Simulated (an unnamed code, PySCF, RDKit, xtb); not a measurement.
# [C2HBF3]−: a search for the lowest isomer, part 2 of 2

Task: start from the formula [C2HBF3]− (charge -1), draw up candidate structures, narrow them down in stages, and characterise the one that lies lowest at 298.15 K.

xtb, the unnamed code and PySCF; isolated molecules. Earlier steps stand in the parts before.

## Step 11: c044a at CCSD(T)/def2-SVPD

input.yaml

```yaml
basis:
  gaussian: {orbitals: def2-SVPD}
crystal:
  periodic: [false, false, false]
  atoms:
    - {symbol: C, position_ang: [-1.600902, -3.016208, 0.054177]}
    - {symbol: C, position_ang: [-0.449320, -3.049848, 0.615591]}
    - {symbol: B, position_ang: [0.504820, -1.687908, 0.947936]}
    - {symbol: F, position_ang: [0.728458, -1.673920, 2.335571]}
    - {symbol: F, position_ang: [-0.096180, -0.497127, 0.543098]}
    - {symbol: F, position_ang: [1.726145, -1.870408, 0.276533]}
    - {symbol: H, position_ang: [0.040373, -3.973134, 0.941033]}
total_charge: -1
correlation: {method: ccsd_t, frozen_orbitals: {H: 0, F: 1, C: 1, B: 1}}
```

On the command line:

```console
$ dft run input.yaml --threads 2 --pin off --max-ram 4350MiB --events-out events.jsonl --progress --plain --runs-dir runs
```

Log, shortened:

```text
Warning: RAYON_NUM_THREADS=2 ignored (pool sized by the plan → 2); use --threads N
Functional definition: HF
  name "HF"
[...]
1346 factors; integrals over basis functions are off by at most 8.0e-4 eV
[...]
mean field -10861.25351163 eV, -399.1437045302 hartree, gradient 4.0e-6 eV, S^2 0.000000; 0 other end points of the search recorded, 0 dependent functions left out
6 core orbitals not correlated: weight in the atoms' cores, before any rotation towards them, 1.000 or more for the frozen orbitals, at most 0.000 for the correlated occupied ones
reference -10861.25351163 eV, -399.1437045302 hartree; 17, 17 occupied and 114, 114 virtual orbitals, 1346 factors
second order -25.09154182 eV of doubles, -0.00000000 eV of singles
cycle   1  -25.03711007 eV  change    5.4e-2 eV  update   1.4e-1
[...]
cycle  13  -25.84931938 eV  change   -1.3e-5 eV  update   7.7e-6
perturbative correction -0.79580277 eV, -0.0292452122 hartree
Total energy: -10887.89863377 eV, -400.1228947084 hartree
```

Wall time 45 s (2 threads of Arm Neoverse V1, shared host); peak memory 1.1 GiB.

## Step 12: Free energies and the winner

Energies in kcal/mol from c016a; G adds the thermal terms to the CCSD(T)/def2-SVPD + MP2/def2-TZVPPD - MP2/def2-SVPD energy. The columns left of the relaxed level are at the tight-binding geometries.

| label | SMILES | spin | GFN2-xTB | HF/STO-3G | r2SCAN-D4/def2-SVPD | PBE0-D3(BJ)/def2-SVPD | HF/def2-SVPD | MP2/def2-SVPD | CCSD(T)/def2-SVPD + MP2/def2-TZVPPD - MP2/def2-SVPD | G | share at equilibrium | T1 |
| --- | --- | --- | --- | --- | --- | --- | --- | --- | --- | --- | --- | --- |
| c016a | C#C[B-](F)(F)F | singlet | 0.0 | 0.0 | 0.0 | 0.0 | 0.0 | 0.0 | 0.0 | 0.0 | 100.0 % | 0.015 |
| c044a | [C]=C[B-](F)(F)F | singlet | 39.4 | 39.6 | 37.5 | 37.0 | 32.6 | 45.2 | 37.1 | 34.2 | < 0.1 % | 0.019 |
| c170a | FC=C=[B-](F)F | singlet | 37.0 | 52.0 | 44.4 | 44.6 | 57.0 | 56.7 | 53.6 | 52.6 | < 0.1 % | 0.017 |

Lowest found: c016a, `C#C[B-](F)(F)F`, a singlet of point group C3v. Bond lengths: C1–C2 1.220 Å, C2–B3 1.619 Å, B3–F4 1.413 Å, B3–F5 1.413 Å, B3–F6 1.413 Å, C1–H7 1.073 Å. Angles: C1–C2–B3 180.0°, C2–B3–F4 109.9°, C2–B3–F5 109.9°, C2–B3–F6 109.9°, F4–B3–F5 109.0°, F4–B3–F6 109.0°, F5–B3–F6 109.0°, C2–C1–H7 180.0°.

```xyz
7

C    -0.2282   -4.0461    1.0479
C     0.0169   -2.8620    0.8833
B     0.3417   -1.2915    0.6645
F    -0.1642   -0.5394    1.7485
F    -0.2593   -0.8374   -0.5309
F     1.7385   -1.0956    0.5806
H    -0.4437   -5.0870    1.1927
```

## Step 13: Density, orbitals and dipole (PBE0/def2-TZVPD)

input.yaml

```yaml
crystal:
  periodic: [false, false, false]
  atoms:
    - {symbol: C, position_ang: [-0.228190, -4.046078, 1.047920]}
    - {symbol: C, position_ang: [0.016930, -2.862018, 0.883261]}
    - {symbol: B, position_ang: [0.341728, -1.291489, 0.664511]}
    - {symbol: F, position_ang: [-0.164175, -0.539447, 1.748497]}
    - {symbol: F, position_ang: [-0.259330, -0.837421, -0.530930]}
    - {symbol: F, position_ang: [1.738542, -1.095565, 0.580591]}
    - {symbol: H, position_ang: [-0.443697, -5.087042, 1.192741]}
basis:
  gaussian:
    orbitals: def2-TZVPD
total_charge: -1
hamiltonian:
  xc: {name: PBE0}
output: {forces: true, orbitals: {seedname: orbitals}}
```

On the command line:

```console
$ dft run input.yaml --threads 2 --pin off --max-ram 4350MiB --events-out events.jsonl --progress --plain --runs-dir runs
```

Log, shortened:

```text
Warning: RAYON_NUM_THREADS=2 ignored (pool sized by the plan → 2); use --threads N
[... 2 set-up lines as earlier in the session ...]
[...]
1155 factors; their error is unknown
[...]
mean field -10915.52167954 eV, -401.1380229167 hartree, gradient 4.4e-5 eV, S^2 0.000000; 0 other end points of the search recorded, 0 dependent functions left out
[...]
reference -10915.52171968 eV, -401.1380243917 hartree; 23, 23 occupied and 217, 217 virtual orbitals, 1155 factors
Total energy: -10915.52171968 eV, -401.1380243917 hartree
Atom 0 at    -0.228190    -4.046078     1.047920 Å, force     0.125306     0.604731    -0.083782 eV/Å
Atom 1 at     0.016930    -2.862018     0.883261 Å, force    -0.191282    -0.923130     0.128134 eV/Å
Atom 2 at     0.341728    -1.291489     0.664511 Å, force     0.056026     0.271310    -0.037841 eV/Å
Atom 3 at    -0.164175    -0.539447     1.748497 Å, force     0.059601    -0.126517    -0.136397 eV/Å
Atom 4 at    -0.259330    -0.837421    -0.530930 Å, force     0.071951    -0.087523     0.158842 eV/Å
Atom 5 at     1.738542    -1.095565     0.580591 Å, force    -0.187000    -0.054448     0.014952 eV/Å
Atom 6 at    -0.443697    -5.087042     1.192741 Å, force     0.065397     0.315577    -0.043907 eV/Å
Dipole moment:    -0.067338    -0.325384     0.045287 e Å
```

It took 8.4 s on 2 threads of Arm Neoverse V1, shared host; peak memory 0.6 GiB.

## Step 14: Frequencies after a tight-binding relaxation (GFN2-xTB)

start.xyz

```xyz
7
c016a
C     -0.228190    -4.046078     1.047920
C      0.016930    -2.862018     0.883261
B      0.341728    -1.291489     0.664511
F     -0.164175    -0.539447     1.748497
F     -0.259330    -0.837421    -0.530930
F      1.738542    -1.095565     0.580591
H     -0.443697    -5.087042     1.192741
```

On the command line:

```console
$ xtb start.xyz --gfn 2 --ohess tight --chrg -1
```

Log, shortened:

```text
* xtb version 6.7.1
[...]
          :  # basis functions                  25          :
[...]
          :  # electrons                        34          :
[...]
          :  Hamiltonian                  GFN2-xTB          :
[...]
          :  net charge                         -1          :
          :  unpaired electrons                  0          :
[...]
   *** convergence criteria satisfied after 11 iterations ***
[...]
   *** GEOMETRY OPTIMIZATION CONVERGED AFTER 6 ITERATIONS ***
[...]
   *** convergence criteria satisfied after 3 iterations ***
[...]
         ::                     SUMMARY                     ::
         :::::::::::::::::::::::::::::::::::::::::::::::::::::
         :: total energy             -20.533299937936 Eh    ::
         :: gradient norm              0.000386564746 Eh/a0 ::
         :: HOMO-LUMO gap              6.526326721800 eV    ::
         ::.................................................::
         :: SCC energy               -20.696756970494 Eh    ::
         :: -> isotropic ES            0.213120350699 Eh    ::
         :: -> anisotropic ES          0.002675915228 Eh    ::
         :: -> anisotropic XC         -0.000581886097 Eh    ::
         :: -> dispersion             -0.003384419974 Eh    ::
         :: repulsion energy           0.163457032558 Eh    ::
         :: add. restraining           0.000000000000 Eh    ::
         :: total charge              -1.000000000000 e     ::
         :::::::::::::::::::::::::::::::::::::::::::::::::::::
[...]
        17        2.0000           -0.2248238              -6.1178 (HOMO)
        18                          0.0150142               0.4086 (LUMO)
[...]
     #   Z          covCN         q      C6AA      α(0)
     1   6          1.908    -0.137    34.970     9.550
     2   6          1.879    -0.135    34.929     9.546
     3   5          3.056     0.582    13.667     6.166
     4   9          0.720    -0.437    14.004     4.419
     5   9          0.720    -0.437    14.004     4.419
     6   9          0.720    -0.437    14.004     4.419
     7   1          0.928    -0.000     3.058     2.735
[...]
          | TOTAL ENERGY              -20.533299937939 Eh   |
          | TOTAL ENTHALPY            -20.497594118765 Eh   |
          | TOTAL FREE ENERGY         -20.533893101779 Eh   |
          | GRADIENT NORM               0.000386492740 Eh/α |
[...]
```

## Step 15: Electronic excitations (TD-CAM-B3LYP/def2-SVPD)

An in-house driver calls PySCF's response routines at TD-CAM-B3LYP/def2-SVPD; it has no typed input.

Log:

```text
coarse grid: 7136 points
cycle   1  E = -400.7989668532  dE =  4.087e-01  |g| = 8.340e-01  |ddm| = 7.459e+00
cycle   2  E = -400.7703315756  dE =  2.864e-02  |g| = 1.024e+00  |ddm| = 1.962e+00
cycle   3  E = -400.9334650689  dE = -1.631e-01  |g| = 5.968e-02  |ddm| = 9.733e-01
cycle   4  E = -400.9340738151  dE = -6.087e-04  |g| = 3.808e-02  |ddm| = 2.152e-01
cycle   5  E = -400.9343701547  dE = -2.963e-04  |g| = 1.680e-02  |ddm| = 9.193e-02
cycle   6  E = -400.9344407792  dE = -7.062e-05  |g| = 1.626e-03  |ddm| = 2.947e-02
cycle   7  E = -400.9344415022  dE = -7.230e-07  |g| = 2.371e-04  |ddm| = 5.925e-03
final grid: 73808 points
cycle   8  E = -400.9833776678  dE = -4.396e-05  |g| = 2.864e-03  |ddm| = 6.776e-02
cycle   9  E = -400.9833783395  dE = -6.717e-07  |g| = 2.706e-03  |ddm| = 1.461e-02
cycle  10  E = -400.9833795172  dE = -1.178e-06  |g| = 5.362e-04  |ddm| = 3.179e-03
cycle  11  E = -400.9833795609  dE = -4.375e-08  |g| = 3.026e-04  |ddm| = 8.682e-04
cycle  12  E = -400.9833795827  dE = -2.176e-08  |g| = 8.770e-05  |ddm| = 4.497e-04
cycle  13  E = -400.9833795845  dE = -1.804e-09  |g| = 2.174e-05  |ddm| = 1.327e-04
cycle  14  E = -400.9833795846  dE = -1.230e-10  |g| = 3.810e-06  |ddm| = 4.358e-05
converged SCF energy = -400.9833795846

Static polarisability (au): isotropic 44.354, principal 37.816 37.816 57.431

Singlet excitations
state   eV       nm        f      main configurations
  1   6.3455    195.4   0.00000   H->L+2 0.46, H-1->L+3 0.46
  2   6.6126    187.5   0.00007   H-1->L+3 0.47, H->L+2 0.47
  3   6.6126    187.5   0.00006   H->L+3 0.47, H-1->L+2 0.47
  4   6.7247    184.4   0.04185   H->L 0.94
  5   6.7248    184.4   0.04184   H-1->L 0.94
  6   7.7746    159.5   0.02990   H->L+1 0.69, H->L+4 0.21
  7   7.7747    159.5   0.02990   H-1->L+1 0.69, H-1->L+4 0.21
  8   8.8383    140.3   0.12756   H-2->L 0.65, H-2->L+1 0.25

Triplet excitations (Tamm-Dancoff, eV): 5.2083 5.7024 5.7024
```

The roots found:

| excited state | energy (eV) | strength |
| --- | --- | --- |
| 1 | 6.346 | 0.0000 |
| 2 | 6.613 | 0.0001 |
| 3 | 6.613 | 0.0001 |
| 4 | 6.725 | 0.0418 |
| 5 | 6.725 | 0.0418 |
| 6 | 7.775 | 0.0299 |
| 7 | 7.775 | 0.0299 |
| 8 | 8.838 | 0.1276 |

## Step 16: NMR shieldings (GIAO PBE0/pcSseg-1)

An in-house driver calls PySCF's response routines at GIAO PBE0/pcSseg-1; it has no typed input.

Log:

```text
coarse grid: 7136 points
cycle   1  E = -400.7569136940  dE =  4.359e-01  |g| = 8.630e-01  |ddm| = 2.364e+00
cycle   2  E = -400.6836150996  dE =  7.330e-02  |g| = 1.154e+00  |ddm| = 1.276e+00
cycle   3  E = -400.8837422134  dE = -2.001e-01  |g| = 1.239e-01  |ddm| = 6.911e-01
cycle   4  E = -400.8863758105  dE = -2.634e-03  |g| = 6.836e-02  |ddm| = 1.210e-01
cycle   5  E = -400.8875047804  dE = -1.129e-03  |g| = 1.751e-02  |ddm| = 5.530e-02
cycle   6  E = -400.8875787473  dE = -7.397e-05  |g| = 1.573e-03  |ddm| = 1.451e-02
cycle   7  E = -400.8875793660  dE = -6.187e-07  |g| = 3.984e-04  |ddm| = 1.661e-03
final grid: 73808 points
cycle   8  E = -400.9335777120  dE = -3.992e-05  |g| = 3.713e-03  |ddm| = 1.933e-02
cycle   9  E = -400.9335780449  dE = -3.329e-07  |g| = 3.608e-03  |ddm| = 4.866e-03
cycle  10  E = -400.9335801367  dE = -2.092e-06  |g| = 5.033e-04  |ddm| = 2.233e-03
cycle  11  E = -400.9335801694  dE = -3.271e-08  |g| = 1.867e-04  |ddm| = 3.993e-04
cycle  12  E = -400.9335801759  dE = -6.432e-09  |g| = 7.436e-05  |ddm| = 1.760e-04
cycle  13  E = -400.9335801769  dE = -1.070e-09  |g| = 3.388e-05  |ddm| = 6.777e-05
cycle  14  E = -400.9335801772  dE = -2.822e-10  |g| = 4.904e-06  |ddm| = 2.302e-05
converged SCF energy = -400.9335801772

GIAO shielding tensors (ppm)
atom      isotropic    diamagn.    paramagn.     s11        s22        s33       span
  0 C      115.143     261.704    -146.561     41.536     41.540    262.353    220.817
  1 C       73.653     259.578    -185.926    -35.216    -35.209    291.383    326.599
  2 B      105.536     183.146     -77.610     98.723    108.942    108.943     10.220
  3 F      328.650     472.618    -143.968    275.558    325.635    384.759    109.201
  4 F      328.636     475.950    -147.314    275.544    325.615    384.750    109.206
  5 F      328.654     470.922    -142.268    275.567    325.637    384.758    109.192
  6 H       30.753      33.330      -2.577     25.672     25.672     40.915     15.243
```

Isotropic shieldings, averaged over atoms that the bond graph makes equivalent (absolute, not shifts):

| atoms | shielding (ppm) |
| --- | --- |
| C1 | 115.1 |
| C2 | 73.7 |
| B3 | 105.5 |
| F4, F5, F6 | 328.6 |
| H7 | 30.75 |

## Step 17: One electron fewer at the same geometry (PBE0/def2-TZVPD)

input.yaml, as its differences from that of step 13:

```diff
@@ -11,7 +11,4 @@
 basis:
-  gaussian:
-    orbitals: def2-TZVPD
-total_charge: -1
-hamiltonian:
-  xc: {name: PBE0}
-output: {forces: true, orbitals: {seedname: orbitals}}
+  gaussian: {orbitals: def2-TZVPD}
+magnetization: {spin_polarized: true, initial_magnetization: 1}
+hamiltonian: {xc: pbe0}
```

On the command line:

```console
$ dft run input.yaml --threads 2 --pin off --max-ram 4350MiB --events-out events.jsonl --progress --plain --runs-dir runs
```

Log, shortened:

```text
Warning: RAYON_NUM_THREADS=2 ignored (pool sized by the plan → 2); use --threads N
[... 2 set-up lines as earlier in the session ...]
[...]
1155 factors; their error is unknown
[...]
mean field -10909.76432360 eV, -400.9264439884 hartree, gradient 3.8e-6 eV, S^2 0.753248; 12 other end points of the search recorded, 0 dependent functions left out
reference -10909.76436687 eV, -400.9264455788 hartree; 23, 22 occupied and 217, 218 virtual orbitals, 1155 factors
Total energy: -10909.76436687 eV, -400.9264455788 hartree
```

Wall time 3.2 min (2 threads of Arm Neoverse V1, shared host); peak memory 1 GiB.

Difference from the parent: 5.76 eV.

## Step 18: The triplet at the same geometry (PBE0/def2-TZVPD)

input.yaml, as its differences from that of step 17:

```diff
@@ -11,4 +11,9 @@
 basis:
-  gaussian: {orbitals: def2-TZVPD}
-magnetization: {spin_polarized: true, initial_magnetization: 1}
-hamiltonian: {xc: pbe0}
+  gaussian:
+    orbitals: def2-TZVPD
+total_charge: -1
+magnetization:
+  spin_polarized: true
+  initial_magnetization: 2
+hamiltonian:
+  xc: {name: PBE0}
```

On the command line:

```console
$ dft run input.yaml --threads 2 --pin off --max-ram 4350MiB --events-out events.jsonl --progress --plain --runs-dir runs
```

Log:

```text
Warning: RAYON_NUM_THREADS=2 ignored (pool sized by the plan → 2); use --threads N
[... 2 set-up lines as earlier in the session ...]
  parameter a = 0.25
  parameter kappa = 0.804
  parameter beta = 0.06672455060314922
  exchange = (1 - a)*pbe_x(kappa = kappa, mu = beta*pi^2/3) + a*exact_x
  correlation = pbe_c(beta = beta)
1155 factors; their error is unknown
mean field evaluation 1: about -10895.8833 eV, gradient 4.3e1 eV
mean field evaluation 2: about -10814.7439 eV, gradient 1.0e2 eV
mean field evaluation 4: about -10909.6961 eV, gradient 9.2e0 eV
mean field evaluation 8: about -10910.1927 eV, gradient 2.6e-1 eV
mean field evaluation 16: about -10910.2171 eV, gradient 5.0e-3 eV
mean field evaluation 32: about -10910.2171 eV, gradient 3.4e-5 eV
mean field evaluation 64: about -10910.2136 eV, gradient 1.0e0 eV
mean field evaluation 96: about -10910.2172 eV, gradient 1.7e-1 eV
```

It took 5 min on 2 threads of Arm Neoverse V1, shared host.

The run was cut off at its time limit.

## Step 19: Stability of the closed-shell solution (PBE0/def2-SVP)

run.py

```python
from pyscf import gto, dft

mol = gto.Mole()
mol.atom = '''
C       -0.228190      -4.046078       1.047920
C        0.016930      -2.862018       0.883261
B        0.341728      -1.291489       0.664511
F       -0.164175      -0.539447       1.748497
F       -0.259330      -0.837421      -0.530930
F        1.738542      -1.095565       0.580591
H       -0.443697      -5.087042       1.192741
'''
mol.spin = 0
mol.max_memory = 3100
mol.charge = -1
mol.basis = 'def2-svp'
mol.verbose = 3
mol.build()

ks = dft.RKS(mol)
ks.xc = 'pbe0'
ks = ks.density_fit(auxbasis='def2-universal-jkfit')
ks.max_cycle = 100
ks.grids.level = 3
ks.kernel()
if not ks.converged:
    ks = ks.newton().run(ks.mo_coeff, ks.mo_occ)

e_tot = ks.e_tot
print('Final energy', e_tot)
mo_i, mo_e, stable_i, stable_e = ks.stability(internal=True, external=True, return_status=True)
print('stable: internal', stable_i, 'external', stable_e)
```

On the command line:

```console
$ OMP_NUM_THREADS=2 python run.py
```

Log:

```text
converged SCF energy = -400.649967191034
Final energy -400.64996719103374
<class 'pyscf.df.df_jk.DFRKS'> wavefunction is stable in the internal stability analysis
<class 'pyscf.df.df_jk.DFRKS'> wavefunction is stable in the real -> complex stability analysis
<class 'pyscf.df.df_jk.DFRKS'> wavefunction is stable in the RHF/RKS -> UHF/UKS stability analysis
stable: internal True external True
```

## Step 20: Results

This closing draws on all 2 parts.

| quantity | value |
| --- | --- |
| lowest structure found | C#C[B-](F)(F)F, singlet, C3v |
| next finalist | [C]=C[B-](F)(F)F, singlet, 34.2 kcal/mol higher in G |
| share at equilibrium, among the finalists | 100.0 % |
| funnel | 51 starts, 39 minima at GFN2-xTB, 8 screening runs, 3 relaxed, 3 ranked |
| harmonic wavenumbers, lowest and highest (PBE0-D3(BJ)/def2-SVPD) | 169 and 3466 cm⁻¹ |
| rotational constants, same geometry | 0.1676, 0.08536 cm⁻¹ |
| HOMO energy (PBE0/def2-TZVPD) | -3.35 eV |
| LUMO energy (PBE0/def2-TZVPD) | 3.82 eV |
| HOMO–LUMO gap (to an unbound level, set by the basis) (PBE0/def2-TZVPD) | 7.18 eV |
| lowest excitation (TD-CAM-B3LYP/def2-SVPD) | 6.35 eV (f = 0.000) |
| lowest triplet excitation, same level, Tamm-Dancoff | 5.21 eV |
| vertical detachment energy | 5.76 eV |

**Reading.** `C#C[B-](F)(F)F` comes out lowest. The margin of 34.2 kcal/mol over the next finalist is beyond the usual error of the last level; it says nothing of structures that weren't ranked. GFN2-xTB, HF/STO-3G, r2SCAN-D4/def2-SVPD, PBE0-D3(BJ)/def2-SVPD, HF/def2-SVPD and MP2/def2-SVPD already put its bonding pattern lowest among the structures in one piece. In an anion, excitations above the detachment energy lie in the continuum and hang on the basis, so they needn't be bound states. The search is not exhaustive (a finite list of starts, one conformer a finalist), so a lower isomer can't be ruled out. Patterns outside the rules of the enumeration were met only by chance.
